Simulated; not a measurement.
# B2I: properties of a relaxed candidate

This session takes a relaxed cell of B2I and sets out to see whether it has a gap, which orbitals make up the states near it and how charge is shared.

Computed with an electronic-structure code (DFT PBE, scalar-relativistic, plane waves, PAW, unless a step's input says otherwise).

3 further runs of the same task are left out: 2 that didn't finish, 1 set aside as unsound or not needed.

### 1 The system as given

The structure is hexagonal, space group P6/mmm (No. 191). Conventional cell: a = 3.078 Å, b = 3.078 Å, c = 8.532 Å, α = 90.00°, β = 90.00°, γ = 120.00°. Around B (site symmetry -6m2) lie 3 B at 1.78 Å. I (site symmetry 6/mmm) has 6 I at 3.08 Å as nearest neighbours.

Coordinates:

```xyz
3
Lattice="3.0778 0.0000 0.0000 -1.5389 2.6654 0.0000 0.0000 0.0000 8.5321" Properties=species:S:1:pos:R:3 pbc="T T T"
B     0.0000    1.7770    4.2661
B     1.5389    0.8885    4.2661
I     0.0000    0.0000    0.0000
```

The cell was relaxed beforehand at this level, from a generated guess; it needn't be the stable form of this composition. At a tolerance of 0.05 Å it has space group P6/mmm (No. 191); it has 23.33 Å³/atom, an uncorrected energy of +1.10 eV/atom over the elements.

### 2 Bands, states and charges

File input.yaml:

```yaml
crystal:
  lattice:
    - [3.0777758232, 0.0, 0.0]
    - [-1.5388879116, 2.66543205, 0.0]
    - [0.0, 0.0, 8.5321012845]
  atoms:
    - { symbol: B, position: [0.3333333333, 0.6666666667, 0.5] }
    - { symbol: B, position: [0.6666666667, 0.3333333333, 0.5] }
    - { symbol: I, position: [0.0, 0.0, 0.0] }
basis:
  ecutwfc: 420
kpoints:
  mp_grid: { grid: [18, 18, 6] }
  band_path:
    path:
      - [[0.0, 0.0, 0.0], [0.5, 0.0, 0.0], [0.33333333, 0.33333333, 0.0], [0.0, 0.0, 0.0], [0.0, 0.0, 0.5], [0.5, 0.0, 0.5], [0.33333333, 0.33333333, 0.5], [0.0, 0.0, 0.5]]
      - [[0.5, 0.0, 0.5], [0.5, 0.0, 0.0]]
      - [[0.33333333, 0.33333333, 0.5], [0.33333333, 0.33333333, 0.0]]
    npoints: 14
hamiltonian:
  xc: pbe
scf:
  occupations: { method: gaussian, width: 0.1 }
  n_extra_bands: 7
output:
  forces: true
  stress: true
  eigenvalues: true
  populations: true
  dos: { projected: true, de: 0.02, nscf_kmesh: { grid: [22, 22, 8] } }
  bader: true
  write_density: true
  write_potential: true
  elf: true
  volumetric_format: npy
```

Run with:

```
$ dft run input.yaml --threads 1 --pin off --max-ram 2048MiB --backend cpu --events-out ev --progress --plain --runs-dir out
```

Output:

```text
Warning: RAYON_NUM_THREADS=1 ignored (pool sized by the plan → 1); use --threads N
scf.n_extra_bands = 7 over 12 filled bands (N_el = 23.0): the run solves 19 bands
Engine: dft, aarch64-unknown-linux-gnu
Pseudopotentials: kind: paw
Pseudopotential: B, paw, valence charge 3, recommended cutoff 420 eV (normal), B.paw
Pseudopotential: I, paw, valence charge 17, recommended cutoff 420 eV (normal), I.paw
Functional definition: PBE
  parameter kappa = 0.804
  parameter beta = 0.06672455060314922
  exchange = pbe_x(kappa = kappa, mu = beta*pi^2/3)
  correlation = pbe_c(beta = beta)
Crystal: 3 atoms, lattice volume = 69.994 Å³
Basis set: ecut = 420 eV, 1349 PW (Γ), exchange–correlation on 48×48×120 points (8 copies of the dense FFT grid, shifted against one another)
Bands: 19, of which v1, the nominal top of the filled ones, is band 12 counted from 1 (11 counted from 0)
Symmetry: 24 space group operations
Space group: P6/mmm (ITA 191), of the structure as read, at distance tolerance 4.1e-5 Å
k-points: 148 of 1944
Non-local potential: B, projectors of the file, l = 0: 2, l = 1: 2, l = 2: 1
Non-local potential: I, projectors of the file, l = 0: 2, l = 1: 2, l = 2: 2, l = 3: 2
PAW form: soft (Blöchl's): semilocal exchange-correlation on the pseudo side does not see the compensation charge
PAW one-centre angular grid: B, 110 points (default); XC on 64 Gauss nodes
PAW one-centre angular grid: I, 590 points (default); XC on 64 Gauss nodes
Initial density: superposition of atomic densities (neutral atoms: chi_scale 0, normalization atom), corrected by the library's trained network
Initial wavefunctions: pseudopotential atomic-orbital guess
Functional: x = pbe(κ = 0.804, μ = 0.2195149727645171), c = pbe(β = 0.06672455060314922)
SCF iter   1: F=—  HF=-7821.437642 eV  |F-HF|=—  |Δ(HF+E_count)|=         —  Δρ=3.02e-3  dr2=5.00e-2  ethr=1.77e-3  ⟨swp⟩=6.2  Hψ=16915  notcnv=0  defer=19
preconditioner: auto → LDOS  [metal: Δε(μ)=0.002 eV  Ē_g=11.643 eV  σ=0.100 eV  W_gap=0.01  n_scr=6 (ndim 8)  ℏωp=16.0 eV  f_vac=0.155  D(μ)=1.54/eV (n_scr^D=4)  β→1.0]
SCF iter   2: F=—  HF=-7821.435592 eV  |F-HF|=—  |Δ(HF+E_count)|=   2.05e-3  Δρ=6.65e-4  dr2=3.68e-4  ethr=2.17e-4  ⟨swp⟩=1.9  Hψ=4214  notcnv=0  defer=177
SCF iter   3: F=—  HF=-7821.435917 eV  |F-HF|=—  |Δ(HF+E_count)|=   3.25e-4  Δρ=3.26e-4  dr2=1.14e-4  ethr=1.60e-6  ⟨swp⟩=2.0  Hψ=4187  notcnv=0  defer=177
SCF iter   4: F=—  HF=-7821.435874 eV  |F-HF|=—  |Δ(HF+E_count)|=   4.31e-5  Δρ=5.83e-5  dr2=1.24e-6  ethr=4.97e-7  ⟨swp⟩=2.0  Hψ=4059  notcnv=0  defer=177
SCF iter   5: F=—  HF=-7821.435877 eV  |F-HF|=—  |Δ(HF+E_count)|=   3.05e-6  Δρ=8.87e-6  dr2=1.63e-7  ethr=5.39e-9  ⟨swp⟩=2.0  Hψ=3296  notcnv=0  defer=177
SCF iter   6: F=-7821.435877 eV  HF=-7821.435877 eV  |F-HF|=5.42e-10  |Δ(HF+E_count)|=   4.47e-9  Δρ=1.15e-6  dr2=5.32e-10  ethr=4.35e-10  ⟨swp⟩=13.7  Hψ=19971  notcnv=0
SCF 1 converged in 6 iterations: F = -7821.435877 eV  dr2 = 5.32e-10
NSCF: frozen V_eff on 129 k-points
NSCF: frozen V_eff on 260 k-points
SCF converged after 6 iterations
Free energy (F): -7821.435877 eV
Harris-Foulkes:  -7821.435877 eV  (|F-HF|=5.42e-10)
Internal energy: -7821.428287 eV  (E = F + TS)
E sigma→0 (E₀):  -7821.432082 eV
Entropy (-TS):   -0.007590 eV (-2.530 meV/atom)
Fermi energy:    4.301178 eV
--- Per-component energies (eV) ---
  E_band       = -421.972916
  E_kinetic    = 275.571110
  E_local      = -3043.621713  (includes V_loc(G=0)·N_el)
  E_nonlocal   = -66.517893
  E_hartree    = 1514.982635
  E_xc         = -188.549166
  E_vxc        = -199.700125  (∫ρ·V_xc dr)
  E_paw        = -4970.971632  (= ΣΔE_a)
  E_vpaw       = -417.669885  (= ΣTr[D̂ρ^β])
  E_aug_tail   = -0.000019  (compensation charges beyond the density's cutoff)
  E_ewald      = -1342.321609
  E_smearing   = -0.007590  (= −TS)
  E_closure    = -0.000000  (closes the sum)
  Σ components = -7821.435877   (vs F -7821.435877, Δ=0.00e0)
--- Forces (eV/Å), atoms counted from 1 ---
  atom   1  B     -0.00000000     0.00000000    -0.00000000
  atom   2  B     -0.00000000    -0.00000000     0.00000000
  atom   3  I     -0.00000000    -0.00000000     0.00000000
  max |Σ_I F_I| component: 1.48e-16 eV/Å
--- Stress (GPa, compression-positive) ---
       -0.041310      -0.000000       0.000000
        0.000000      -0.041310       0.000000
        0.000000       0.000000       0.042732
  P = ⅓ Tr σ = -0.0133 GPa (-0.133 kbar)
--- Band table (eV; the first three rows and the last of 148) ---
  k-point 0: bands = ["-41.4215", "-41.4215", "-41.1970", "-41.1970", "-41.1605", "-11.1405", "-5.2763", "-0.2397", "2.5585", "5.9639", "5.9639", "7.2603", "7.2603", "8.3829", "13.2068", "13.2068", "13.5872", "14.7710", "15.1231"]
  k-point 1: bands = ["-41.4215", "-41.4215", "-41.1970", "-41.1970", "-41.1605", "-11.1404", "-5.2780", "-0.2093", "2.4821", "5.9637", "5.9637", "7.2603", "7.2603", "8.6227", "12.9260", "13.2064", "13.2064", "14.9140", "15.1238"]
  k-point 2: bands = ["-41.4215", "-41.4215", "-41.1970", "-41.1970", "-41.1605", "-11.1404", "-5.2815", "-0.1450", "2.3309", "5.9638", "5.9638", "7.2603", "7.2603", "9.2489", "11.8004", "13.2059", "13.2059", "15.0050", "15.1258"]
  k-point 147: bands = ["-41.3954", "-41.3954", "-41.2093", "-41.2093", "-41.1307", "-7.3401", "-0.8524", "-0.8524", "-0.6945", "-0.6945", "0.9742", "3.2462", "7.3412", "7.3412", "10.6561", "10.6561", "12.8786", "16.4040", "16.4145"]
--- Löwdin populations: 3 sites ---
  site symbol       q [e]
     0      B      2.9923
     1      B      2.9923
     2      I     16.8803
  spilling = 0.005870 (of n_electrons = 23.000000)
--- Bader charges: 3 sites ---
  site symbol  charge [e]  shift [e]
     0      B     -0.0103     0.0000
     1      B     -0.0103     0.0000
     2      I      0.0206     0.0000
  estimated error of the sums over rays = 1.4e-5 e
```

Run time: 31 s. Hardware: 1 thread of Arm Neoverse V2, shared host; peak memory 0.47 GiB.

Per atom:

```
atom  Löwdin electrons  Bader charge (e)  Bader volume (Å³)
  B1              2.99             -0.01               16.5
  B2              2.99             -0.01               16.5
  I3             16.88             +0.02               36.9
```

From bands.tsv, the levels nearest the Fermi level at the path's corners, in eV from the Fermi level:

```tsv
point	band 8	band 9	band 10	band 11	band 12	band 13	band 14	band 15
Γ	-4.54	-1.74	1.66	1.66	2.96	2.96	4.08	8.91
M	-6.15	-5.26	-1.60	-0.56	0.09	1.40	4.15	5.12
K	-5.18	-4.97	-4.97	-3.32	-1.08	2.96	2.96	6.69
Γ	-4.54	-1.74	1.66	1.66	2.96	2.96	4.08	8.91
A	-4.41	-2.05	1.66	1.66	2.96	2.96	5.49	6.78
L	-6.16	-5.27	-1.57	-0.56	0.08	1.49	3.97	4.76
H	-5.15	-5.00	-5.00	-3.33	-1.05	3.04	3.04	6.36
A	-4.41	-2.05	1.66	1.66	2.96	2.96	5.49	6.78
L	-6.16	-5.27	-1.57	-0.56	0.08	1.49	3.97	4.76
M	-6.15	-5.26	-1.60	-0.56	0.09	1.40	4.15	5.12
H	-5.15	-5.00	-5.00	-3.33	-1.05	3.04	3.04	6.36
K	-5.18	-4.97	-4.97	-3.32	-1.08	2.96	2.96	6.69
```

States per cell in windows of 1 eV, from dos.tsv and pdos.tsv (zero at the Fermi level):

```
from  to  total  B 2s  B 2p  I 5p
  -8  -7   0.49  0.28  0.20  0.00
  -7  -6   1.03  0.31  0.26  0.44
  -6  -5   0.83  0.13  0.17  0.50
  -5  -4   1.11  0.19  0.40  0.48
  -4  -3   1.21  0.12  0.34  0.71
  -3  -2   1.53  0.09  0.49  0.91
  -2  -1   2.20  0.07  0.91  1.18
  -1   0   1.85  0.05  1.25  0.52
   0   1   1.53  0.02  0.99  0.50
   1   2   1.13  0.00  0.81  0.30
   2   3   0.35  0.00  0.13  0.21
   3   4   0.18  0.00  0.17  0.00
   4   5   0.78  0.00  0.55  0.00
   5   6   1.35  0.00  0.33  0.01
```

A further 13 or so states lie below the table's range.

Density in a lattice plane of the grid's cell (edges 3.08 and 3.08 Å, at 0.500 of the third edge), which holds B.

Values in e/Å³, 12 rows by 12 columns:
```
0.10 0.14 0.24 0.40 0.64 0.82 0.83 0.64 0.41 0.23 0.14 0.10
0.16 0.24 0.38 0.59 0.75 0.80 0.77 0.59 0.38 0.23 0.16 0.14
0.28 0.40 0.59 0.70 0.57 0.57 0.70 0.59 0.40 0.28 0.23 0.23
0.49 0.64 0.75 0.57 0.35 0.57 0.77 0.64 0.50 0.40 0.38 0.41
0.71 0.82 0.80 0.57 0.57 0.79 0.83 0.72 0.64 0.59 0.59 0.64
0.82 0.83 0.77 0.70 0.77 0.83 0.82 0.83 0.77 0.70 0.77 0.83
0.71 0.64 0.59 0.59 0.64 0.72 0.83 0.79 0.57 0.57 0.80 0.82
0.49 0.41 0.38 0.40 0.50 0.64 0.77 0.57 0.35 0.57 0.75 0.64
0.28 0.23 0.23 0.28 0.40 0.59 0.70 0.57 0.57 0.70 0.59 0.40
0.16 0.14 0.16 0.23 0.38 0.59 0.77 0.80 0.75 0.59 0.38 0.24
0.10 0.10 0.14 0.23 0.41 0.64 0.83 0.82 0.64 0.40 0.24 0.14
0.08 0.10 0.16 0.28 0.49 0.71 0.82 0.71 0.49 0.28 0.16 0.10
```
Columns run along the first of these edges and rows up along the second, over one cell in 12 and 12 even steps from the bottom left corner. Atoms in the plane (fractional): B at (0.33, 0.67), B at (0.67, 0.33).

ELF in the same plane.

Ten even steps from ' ' (0.01) to '@' (0.96):
```
    ..::--++##%%@@@@@@@@@@@@@@%%%%**++--::..    
  ..::--++**##%%%%@@@@@@@@@@%%%%##**==--::..    
::--==++****####################**++==--::......
==++++********++========++****##****++==--::----
**########++==::..  ..::==++########**++======++
%%%%%%%%**==..        ::++##%%%%%%####********##
@@@@@@%%**==        ::++##%%@@@@%%%%####**####%%
@@@@@@@@**--    ..::++##@@@@@@@@%%%%######%%%%@@
@@@@@@@@**==..::--**%%@@@@@@@@@@%%##****##%%@@@@
@@@@@@%%##++==++##%%@@@@@@@@@@%%##++==++##%%@@@@
@@@@@@%%##****##%%@@@@@@@@@@%%**--::..==**@@@@@@
@@@@%%%%######%%%%@@@@@@@@##++::..    --**@@@@@@
@@%%####**####%%%%@@@@%%##++::        ==**%%@@@@
%%##********####%%%%%%##++::        ..==**%%%%%%
**++======++**########++==::..  ..::==++########
==----::--==++****##****++========++********++++
::......::--==++**####################****++==--
      ..::--==**##%%%%@@@@@@@@@@%%%%##**++--::..
      ..::--++**%%%%@@@@@@@@@@@@@@%%##++--::..  
      ..::==**##%%@@@@@@@@@@@@@@%%##**==::..    
```
Columns run along the first of these edges and rows up along the second, over one cell in 24 and 20 even steps from the bottom left corner. Atoms in the plane (fractional): B at (0.33, 0.67), B at (0.67, 0.33).

Both are smooth fields of the valence electrons: close to the nuclei they are not physical.

The highest ELF values outside the cores: 0.96 on the B–B line, 0.9 Å from B; 0.86 beside I, off the lines to its neighbours, 1.4 Å from I.

### 3 Outcome

| quantity | value |
| --- | --- |
| gap | none (metal) |
| states at the Fermi level | 2.07 per eV per cell |
| Bader charges | B -0.01, I +0.02 e |

**Reading.** It comes out metallic. Of the projected weight within 0.25 eV of the Fermi level, the largest part is B 2p (60 %) and I 5p (38 %). Charge transfer between the atoms is small (Bader charges up to 0.0 e). These runs have no spin-orbit coupling; with I it would split and shift bands. Spin polarisation is off in the runs that give these values; a magnetic solution could lie lower.
